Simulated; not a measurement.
# Sn5GeO6: further runs on a relaxed guess

Aim: for this structure of Sn5GeO6, see whether it has a gap, which orbitals make up the states near it and how charge is shared, tighten the relaxation and compute its phonons.

Method: DFT PBE, scalar-relativistic, plane waves, PAW.

1 further run of the same task is left out (it didn't finish).

### 1 The starting structure

It takes space group P4mm (No. 99, tetragonal). The conventional cell has a = 3.830 Å, b = 3.830 Å, c = 14.973 Å, α = 90.00°, β = 90.00°, γ = 90.00°. Sn (site symmetry 4mm) is surrounded by 4 O at 2.25 Å. Sn (site symmetry 4mm) has 4 O at 2.24 Å as nearest neighbours. Around Ge (site symmetry 4mm) lie 4 O at 2.14 Å. O (site symmetry 2mm) is surrounded by 2 Ge at 2.14 Å and 2 Sn at 2.25 Å. O (site symmetry 2mm) has 4 Sn at 2.24 to 2.25 Å as nearest neighbours. Only part of the 9 independent sites is listed.

Structure file:

```
CELL_PARAMETERS angstrom
3.83002 0.00000 0.00000
0.00000 3.83002 0.00000
0.00000 0.00000 14.97347
ATOMIC_POSITIONS crystal
Sn 0.50000 0.50000 0.07077
Sn 0.50000 0.50000 0.40973
Sn 0.50000 0.50000 0.75122
Sn 0.00000 0.00000 0.25316
Sn 0.00000 0.00000 0.59436
Ge 0.00000 0.00000 0.92802
O 0.00000 0.50000 0.99250
O 0.00000 0.50000 0.33136
O 0.00000 0.50000 0.67251
O 0.50000 0.00000 0.99250
O 0.50000 0.00000 0.33136
O 0.50000 0.00000 0.67251
```

The cell was relaxed beforehand at this level, from a generated guess; it needn't be the stable form of this composition. At a tolerance of 0.02 Å it has space group P4mm (No. 99); it has 18.30 Å³/atom, an uncorrected energy of -1.22 eV/atom over the elements.

### 2 Electronic structure at the relaxed geometry

input.yaml

```yaml
crystal:
  lattice:
    - [3.8300161087, 0.0, 0.0]
    - [0.0, 3.8300161087, 0.0]
    - [0.0, 0.0, 14.9734698646]
  atoms:
    - { symbol: Sn, position: [0.5, 0.5, 0.0707665444] }
    - { symbol: Sn, position: [0.5, 0.5, 0.4097330198] }
    - { symbol: Sn, position: [0.5, 0.5, 0.7512179895] }
    - { symbol: Sn, position: [0.0, 0.0, 0.2531638487] }
    - { symbol: Sn, position: [0.0, 0.0, 0.5943593594] }
    - { symbol: Ge, position: [0.0, 0.0, 0.9280215992] }
    - { symbol: O, position: [0.0, 0.5, 0.9924968065] }
    - { symbol: O, position: [0.0, 0.5, 0.3313596328] }
    - { symbol: O, position: [0.0, 0.5, 0.6725123804] }
    - { symbol: O, position: [0.5, 0.0, 0.9924968065] }
    - { symbol: O, position: [0.5, 0.0, 0.3313596328] }
    - { symbol: O, position: [0.5, 0.0, 0.6725123804] }
basis:
  ecutwfc: 420
kpoints:
  mp_grid: { grid: [8, 8, 2] }
  band_path:
    path:
      - [[0.0, 0.0, 0.0], [0.0, 0.5, 0.0], [0.5, 0.5, 0.0], [0.0, 0.0, 0.0], [0.0, 0.0, 0.5], [0.0, 0.5, 0.5], [0.5, 0.5, 0.5], [0.0, 0.0, 0.5]]
      - [[0.0, 0.5, 0.0], [0.0, 0.5, 0.5]]
      - [[0.5, 0.5, 0.0], [0.5, 0.5, 0.5]]
    npoints: 10
hamiltonian:
  xc: pbe
scf:
  occupations: { method: gaussian, width: 0.02 }
  n_extra_bands: 30
output:
  forces: true
  stress: true
  eigenvalues: true
  populations: true
  dos: { projected: true, de: 0.02, nscf_kmesh: { grid: [12, 12, 3] } }
  bader: false
  write_density: true
  write_potential: true
  elf: true
  volumetric_format: npy
```

The run is started by

```sh
dft run input.yaml --threads 1 --pin off --max-ram 2560MiB --backend cpu --events-out ev --progress --plain --runs-dir out
```

Output:

```text
Warning: RAYON_NUM_THREADS=1 ignored (pool sized by the plan → 1); use --threads N
scf.n_extra_bands = 30 over 60 filled bands (N_el = 120.0): the run solves 90 bands
Engine: dft, x86_64-unknown-linux-gnu
Pseudopotentials: kind: paw
Pseudopotential: Sn, paw, valence charge 14, recommended cutoff 420 eV (normal), Sn.paw
Pseudopotential: Ge, paw, valence charge 14, recommended cutoff 420 eV (normal), Ge.paw
Pseudopotential: O, paw, valence charge 6, recommended cutoff 420 eV (normal), O.paw
Functional definition: PBE
  parameter kappa = 0.804
  parameter beta = 0.06672455060314922
  exchange = pbe_x(kappa = kappa, mu = beta*pi^2/3)
  correlation = pbe_c(beta = beta)
Crystal: 12 atoms, lattice volume = 219.646 Å³
Basis set: ecut = 420 eV, 4275 PW (Γ), exchange–correlation on 54×54×216 points (8 copies of the dense FFT grid, shifted against one another)
Bands: 90, of which v1, the nominal top of the filled ones, is band 60 counted from 1 (59 counted from 0)
Symmetry: 8 space group operations
Space group: P4mm (ITA 99), of the structure as read, at distance tolerance 6.0e-5 Å
k-points: 30 of 128
Non-local potential: Sn, projectors of the file, l = 0: 2, l = 1: 2, l = 2: 2, l = 3: 2
Non-local potential: Ge, projectors of the file, l = 0: 2, l = 1: 2, l = 2: 3, l = 3: 1
Non-local potential: O, projectors of the file, l = 0: 2, l = 1: 2, l = 2: 1
PAW form: soft (Blöchl's): semilocal exchange-correlation on the pseudo side does not see the compensation charge
PAW one-centre angular grid: Sn, 590 points (default); XC on 64 Gauss nodes
PAW one-centre angular grid: Ge, 590 points (default); XC on 64 Gauss nodes
PAW one-centre angular grid: O, 110 points (default); XC on 64 Gauss nodes
Initial density: superposition of atomic densities (neutral atoms: chi_scale 0, normalization atom), corrected by the library's trained network
Initial wavefunctions: pseudopotential atomic-orbital guess
Functional: x = pbe(κ = 0.804, μ = 0.2195149727645171), c = pbe(β = 0.06672455060314922)
SCF iter   1: F=—  HF=-37820.463427 eV  |F-HF|=—  |Δ(HF+E_count)|=         —  Δρ=1.72e-3  dr2=2.05e-2  ethr=1.77e-3  ⟨swp⟩=5.7  Hψ=11642  notcnv=0  defer=326
preconditioner: auto → Resta (q_TF=auto, 2.467 Å⁻¹)  ε∞=2.6  [insulator: Δε(μ)=0.698 eV  Ē_g=21.499 eV  σ=0.020 eV  W_gap=1.00  n_scr=58 (ndim 8)  ℏωp=27.4 eV  f_vac=0.033  D(μ)=0.00/eV (n_scr^D=0)  ε∞_Penn≈2.6]
SCF iter   2: F=—  HF=-37820.460923 eV  |F-HF|=—  |Δ(HF+E_count)|=   2.50e-3  Δρ=1.08e-3  dr2=2.43e-3  ethr=1.71e-5  ⟨swp⟩=2.2  Hψ=4338  notcnv=0  defer=711
SCF iter   3: F=—  HF=-37820.461583 eV  |F-HF|=—  |Δ(HF+E_count)|=   6.60e-4  Δρ=6.09e-4  dr2=7.58e-4  ethr=2.03e-6  ⟨swp⟩=2.0  Hψ=3971  notcnv=0  defer=711
SCF iter   4: F=—  HF=-37820.461933 eV  |F-HF|=—  |Δ(HF+E_count)|=   3.50e-4  Δρ=3.28e-4  dr2=2.22e-4  ethr=6.31e-7  ⟨swp⟩=2.0  Hψ=2889  notcnv=0  defer=711
SCF iter   5: F=—  HF=-37820.461980 eV  |F-HF|=—  |Δ(HF+E_count)|=   4.71e-5  Δρ=6.58e-5  dr2=1.19e-5  ethr=1.85e-7  ⟨swp⟩=2.0  Hψ=2862  notcnv=0  defer=711
SCF iter   6: F=—  HF=-37820.461868 eV  |F-HF|=—  |Δ(HF+E_count)|=   1.11e-4  Δρ=3.02e-5  dr2=1.53e-6  ethr=9.88e-9  ⟨swp⟩=2.0  Hψ=3692  notcnv=0  defer=711
SCF iter   7: F=—  HF=-37820.461870 eV  |F-HF|=—  |Δ(HF+E_count)|=   1.17e-6  Δρ=1.47e-5  dr2=5.56e-7  ethr=1.27e-9  ⟨swp⟩=2.0  Hψ=3789  notcnv=0  defer=711
SCF iter   8: F=-37820.461870 eV  HF=-37820.461870 eV  |F-HF|=3.07e-9  |Δ(HF+E_count)|=   2.16e-7  Δρ=5.06e-6  dr2=5.97e-8  ethr=8.33e-11  ⟨swp⟩=17.4  Hψ=22368  notcnv=0
SCF 1 converged in 8 iterations: F = -37820.461870 eV  dr2 = 5.97e-8
NSCF: frozen V_eff on 93 k-points
NSCF: frozen V_eff on 56 k-points
SCF converged after 8 iterations
Free energy (F): -37820.461870 eV
Harris-Foulkes:  -37820.461870 eV  (|F-HF|=3.07e-9)
Internal energy: -37820.461870 eV  (E = F + TS)
E sigma→0 (E₀):  -37820.461870 eV
Fermi energy:    8.864974 eV
--- Per-component energies (eV) ---
  E_band       = -717.070348
  E_kinetic    = 2088.857841
  E_local      = -10162.650297  (includes V_loc(G=0)·N_el)
  E_nonlocal   = 542.450473
  E_hartree    = 5107.147044
  E_xc         = -2429.630309
  E_vxc        = -1107.071794  (∫ρ·V_xc dr)
  E_paw        = -23644.355698  (= ΣΔE_a)
  E_vpaw       = -2292.964426  (= ΣTr[D̂ρ^β])
  E_aug_tail   = 0.014662  (compensation charges beyond the density's cutoff)
  E_ewald      = -9322.295586
  E_smearing   = -0.000000  (= −TS)
  E_closure    = 0.000000  (closes the sum)
  Σ components = -37820.461870   (vs F -37820.461870, Δ=0.00e0)
--- Forces (eV/Å), atoms counted from 1 ---
  atom   1  Sn     0.00000000     0.00000000     0.00048290
  atom   2  Sn     0.00000000     0.00000000    -0.00066736
  atom   3  Sn    -0.00000000     0.00000000     0.00005259
  atom   4  Sn    -0.00000000     0.00000000     0.00180218
  atom   5  Sn     0.00000000     0.00000000     0.00226273
  atom   6  Ge    -0.00000000     0.00000000     0.00104079
  atom   7  O     -0.00000000     0.00000000    -0.00029499
  atom   8  O      0.00000000     0.00000000    -0.00088671
  atom   9  O      0.00000000     0.00000000    -0.00132621
  atom  10  O     -0.00000000     0.00000000    -0.00029499
  atom  11  O      0.00000000     0.00000000    -0.00088671
  atom  12  O      0.00000000     0.00000000    -0.00132621
  max |Σ_I F_I| component: 4.20e-5 eV/Å
--- Stress (GPa, compression-positive) ---
        0.003643       0.000000      -0.000000
        0.000000       0.003643       0.000000
       -0.000000       0.000000       0.011432
  P = ⅓ Tr σ = 0.0062 GPa (0.062 kbar)
--- Band table (eV; the first three rows and the last of 30) ---
  k-point 0: bands = ["-16.2475", "-16.1898", "-16.1787", "-16.1787", "-16.1670", "-13.0898", "-13.0692", "-12.9174", "-12.7267", "-12.7097", "-12.6944", "-12.6944", "-12.6753", "-12.6746", "-12.6746", "-12.6592", "-12.6574", "-12.6492", "-12.6466", "-12.6466", "-12.6394", "-12.6319", "-12.6275", "-12.6223", "-12.6166", "-12.6094", "-12.6094", "-12.5996", "-12.5904", "-12.5904", "-11.2222", "-11.1200", "-11.0915", "-8.8497", "-8.6417", "-8.6203", "0.0463", "0.1889", "1.1405", "2.3881", "2.4837", "2.4837", "2.8527", "2.8527", "2.8974", "2.8974", "4.1895", "4.4727", "5.4411", "5.4524", "5.4957", "5.6299", "5.6299", "5.8263", "5.8263", "5.8546", "5.8546", "7.2121", "7.6688", "8.4659", "9.9369", "10.5732", "10.7794", "12.1912", "12.1912", "12.2842", "12.2842", "12.3813", "12.7985", "12.8892", "13.6720", "13.6720", "14.2115", "14.2115", "15.6302", "15.8825", "16.0463", "16.0463", "16.1099", "16.1099", "16.2441", "16.5367", "16.7586", "17.4094", "19.0607", "20.7629", "20.9309", "21.4232", "21.4396", "21.5468"]
  k-point 1: bands = ["-16.2475", "-16.1898", "-16.1787", "-16.1787", "-16.1670", "-13.0898", "-13.0693", "-12.9174", "-12.7267", "-12.7097", "-12.6944", "-12.6944", "-12.6753", "-12.6746", "-12.6746", "-12.6592", "-12.6574", "-12.6492", "-12.6467", "-12.6467", "-12.6394", "-12.6320", "-12.6273", "-12.6223", "-12.6166", "-12.6093", "-12.6093", "-12.5996", "-12.5904", "-12.5904", "-11.2221", "-11.1203", "-11.0913", "-8.8498", "-8.6417", "-8.6203", "-0.0843", "0.5958", "0.7199", "2.4838", "2.4838", "2.8507", "2.8507", "2.8990", "2.8990", "2.9937", "3.2410", "5.1355", "5.4330", "5.4659", "5.4902", "5.6298", "5.6298", "5.8261", "5.8261", "5.8544", "5.8544", "6.7633", "7.9396", "8.5098", "9.9322", "10.6123", "10.6740", "11.9978", "11.9978", "12.3205", "12.8116", "12.8771", "12.8771", "12.9326", "12.9326", "13.0261", "15.0723", "15.0723", "15.1600", "15.1600", "15.4637", "15.7869", "16.3230", "16.4769", "16.4769", "16.5979", "16.7401", "17.5137", "19.8260", "19.9994", "20.4163", "20.9329", "21.4120", "21.5071"]
  k-point 2: bands = ["-16.2447", "-16.1903", "-16.1816", "-16.1786", "-16.1657", "-13.0824", "-13.0621", "-12.9088", "-12.7261", "-12.7090", "-12.6955", "-12.6949", "-12.6803", "-12.6798", "-12.6751", "-12.6729", "-12.6634", "-12.6622", "-12.6597", "-12.6476", "-12.6456", "-12.6435", "-12.6365", "-12.6261", "-12.6225", "-12.6180", "-12.6079", "-12.6017", "-12.5910", "-12.5847", "-11.1183", "-10.9970", "-10.9688", "-8.9267", "-8.7146", "-8.6930", "0.0942", "0.2658", "1.0814", "2.3286", "2.5486", "2.5798", "2.8279", "2.8824", "2.9500", "2.9933", "3.8512", "4.0887", "5.2536", "5.2672", "5.2975", "5.4871", "5.6493", "5.6912", "5.7193", "5.8579", "5.9816", "7.4059", "7.7810", "8.5150", "10.2136", "10.8822", "11.1380", "11.3488", "11.4004", "12.3369", "12.4344", "12.4360", "13.2989", "13.4437", "13.6299", "13.7593", "13.8286", "14.3010", "15.3636", "15.4200", "15.9240", "15.9784", "16.0667", "16.2758", "16.8452", "17.3246", "17.4913", "18.0249", "19.6809", "20.7110", "20.7468", "21.1973", "21.2516", "21.3734"]
  k-point 29: bands = ["-16.1993", "-16.1993", "-16.1963", "-16.1963", "-16.1569", "-13.0239", "-13.0239", "-13.0024", "-13.0024", "-12.8245", "-12.8245", "-12.6984", "-12.6938", "-12.6894", "-12.6833", "-12.6719", "-12.6635", "-12.6581", "-12.6544", "-12.6488", "-12.6362", "-12.6048", "-12.6048", "-12.5927", "-12.5861", "-12.5839", "-12.5826", "-12.5826", "-12.5783", "-12.5664", "-9.7381", "-9.7381", "-9.5036", "-9.5036", "-9.4767", "-9.4767", "-1.0635", "0.0143", "0.0320", "0.0457", "0.0772", "0.1146", "3.5225", "3.5225", "3.7490", "3.7490", "3.8187", "3.8187", "6.0855", "6.2541", "6.2953", "6.4661", "6.4730", "6.4776", "6.4978", "6.5049", "6.5792", "6.7306", "6.7401", "6.8477", "9.4935", "9.4935", "9.6659", "9.6659", "11.4174", "11.4174", "12.4907", "12.4907", "13.4120", "13.5194", "13.5261", "13.7801", "14.0963", "14.5460", "14.7670", "14.7670", "14.9418", "14.9418", "16.2556", "16.9766", "16.9829", "17.2727", "18.1871", "18.6773", "19.5289", "19.5289", "19.8062", "19.8062", "21.6666", "22.1978"]
--- Löwdin populations: 12 sites ---
  site symbol       q [e]
     0     Sn     13.1762
     1     Sn     13.1776
     2     Sn     13.1498
     3     Sn     13.1781
     4     Sn     13.1790
     5     Ge     13.3206
     6      O      6.7032
     7      O      6.7562
     8      O      6.7560
     9      O      6.7032
    10      O      6.7562
    11      O      6.7560
  spilling = 0.003233 (of n_electrons = 120.000000)
```

Run time: 3.6 min. Hardware: 1 thread of Intel Xeon Platinum 8488C (Sapphire Rapids), shared host; peak memory 1.3 GiB.

Site by site:

```csv
atom,Löwdin electrons
Sn1,13.18
Sn2,13.18
Sn3,13.15
Sn4,13.18
Sn5,13.18
Ge6,13.32
O7,6.70
O8,6.76
O9,6.76
O10,6.70
O11,6.76
O12,6.76
```

The Löwdin counts miss 0.39 of the 120 electrons, which the atomic orbitals do not span, so they are no charges.

From bands.tsv, the levels nearest the gap at the path's corners, in eV from the valence-band top:

| point | band 57 | band 58 | band 59 | band 60 | band 61 | band 62 | band 63 | band 64 |
| --- | --- | --- | --- | --- | --- | --- | --- | --- |
| Γ | -2.67 | -1.31 | -0.85 | -0.06 | 1.41 | 2.05 | 2.25 | 3.67 |
| X | -1.63 | -1.60 | -1.57 | -1.50 | 2.53 | 2.75 | 2.77 | 3.00 |
| M | -2.03 | -2.02 | -1.69 | -1.54 | 0.69 | 0.69 | 1.88 | 1.88 |
| Γ | -2.67 | -1.31 | -0.85 | -0.06 | 1.41 | 2.05 | 2.25 | 3.67 |
| Z | -2.67 | -1.76 | -0.58 | -0.01 | 1.41 | 2.09 | 2.15 | 3.47 |
| R | -1.95 | -1.92 | -1.42 | -1.35 | 2.51 | 2.73 | 2.81 | 3.04 |
| A | -1.95 | -1.79 | -1.78 | -1.68 | 0.97 | 0.97 | 1.14 | 1.14 |
| Z | -2.67 | -1.76 | -0.58 | -0.01 | 1.41 | 2.09 | 2.15 | 3.47 |
| X | -1.63 | -1.60 | -1.57 | -1.50 | 2.53 | 2.75 | 2.77 | 3.00 |
| R | -1.95 | -1.92 | -1.42 | -1.35 | 2.51 | 2.73 | 2.81 | 3.04 |
| M | -2.03 | -2.02 | -1.69 | -1.54 | 0.69 | 0.69 | 1.88 | 1.88 |
| A | -1.95 | -1.79 | -1.78 | -1.68 | 0.97 | 0.97 | 1.14 | 1.14 |

Highest filled and lowest empty level along the path:

```
distance (1/Å)  highest filled (eV)  lowest empty (eV)
          0.00                -0.06               1.41
          0.33                -0.09               1.92
          0.66                -1.19               2.25
          0.98                -1.53               2.55
          1.31                -1.75               1.71
          1.64                -1.54               0.69
          2.10                -0.81               1.94
          2.57                 0.00               1.76
          2.84                -0.05               1.41
          2.93                -0.03               1.41
          3.01                -0.01               1.41
          3.34                -0.14               1.87
          3.67                -1.29               2.10
          3.99                -1.40               2.55
          4.32                -1.75               1.83
          4.65                -1.68               0.97
          5.11                -0.95               2.09
          5.58                -0.02               1.77
          5.83                -1.49               2.53
          5.92                -1.40               2.52
          6.00                -1.35               2.51
          6.06                -1.55               0.71
          6.15                -1.61               0.82
          6.23                -1.68               0.97
```

States per cell in windows of 1 eV, from dos.tsv and pdos.tsv (zero at the valence-band top):

```
from  to  total  Sn 5s  Sn 5p  Ge 4p  O 2p
  -8  -7   4.51   2.07   0.11   0.02  2.08
  -7  -6   2.97   0.98   0.27   0.11  1.32
  -6  -5   7.33   0.48   1.33   0.31  4.90
  -5  -4   6.71   0.21   1.01   0.21  5.06
  -4  -3   6.71   0.12   0.83   0.14  5.42
  -3  -2   8.36   0.62   1.10   0.27  6.06
  -2  -1   5.51   1.44   1.37   0.22  2.17
  -1   0   1.80   0.60   0.30   0.03  0.75
   0   1   0.06   0.00   0.04   0.00  0.00
   1   2   1.77   0.11   0.90   0.31  0.17
   2   3   6.37   0.51   3.36   0.54  1.02
   3   4   5.51   0.65   2.72   0.64  0.97
   4   5   5.25   0.16   2.81   0.81  0.70
   5   6   6.44   0.14   3.97   0.60  0.79
```

A further 76 or so states lie below the table's range.

Density in a lattice plane of the grid's cell (edges 3.83 and 14.97 Å, at 0.000 of the third edge), which holds Sn and Ge and O.

Ten even steps from ' ' (0.00 e/Å³) to '@' (18.76 e/Å³):
```
@@          
++          
            
            
            
      ::    
      ::    
%%..      ..
..          
            
            
            
      --    
..    ..    
%%..      ..
            
            
            
            
      --    
```
Columns run along the first of these edges and rows up along the second, over one cell in 6 and 20 even steps from the bottom left corner. Atoms in the plane (fractional): Sn at (0.00, 0.25), Sn at (0.00, 0.59), Ge at (0.00, 0.93), O at (0.50, 0.99), O at (0.50, 0.33), O at (0.50, 0.67).

ELF in the same plane.

Ten even steps from '0' (0.00) to '9' (0.82):
```
037973
152125
992029
310001
001310
019891
329792
022422
254045
982028
100000
003530
029692
228982
022222
454045
961016
000000
005850
229392
```
Columns run along the first of these edges and rows up along the second, over one cell in 6 and 20 even steps from the bottom left corner. Atoms in the plane (fractional): Sn at (0.00, 0.25), Sn at (0.00, 0.59), Ge at (0.00, 0.93), O at (0.50, 0.99), O at (0.50, 0.33), O at (0.50, 0.67).

Both are smooth fields of the valence electrons: close to the nuclei they are not physical.

The highest ELF values outside the cores: 0.90 beside Ge, off the lines to its neighbours, 1.3 Å from Ge; 0.84 in the shell around O, 0.7 Å from O; 0.81 beside Sn, off the lines to its neighbours, 1.5 Å from Sn.

(Part 1 of 3 ends here.)
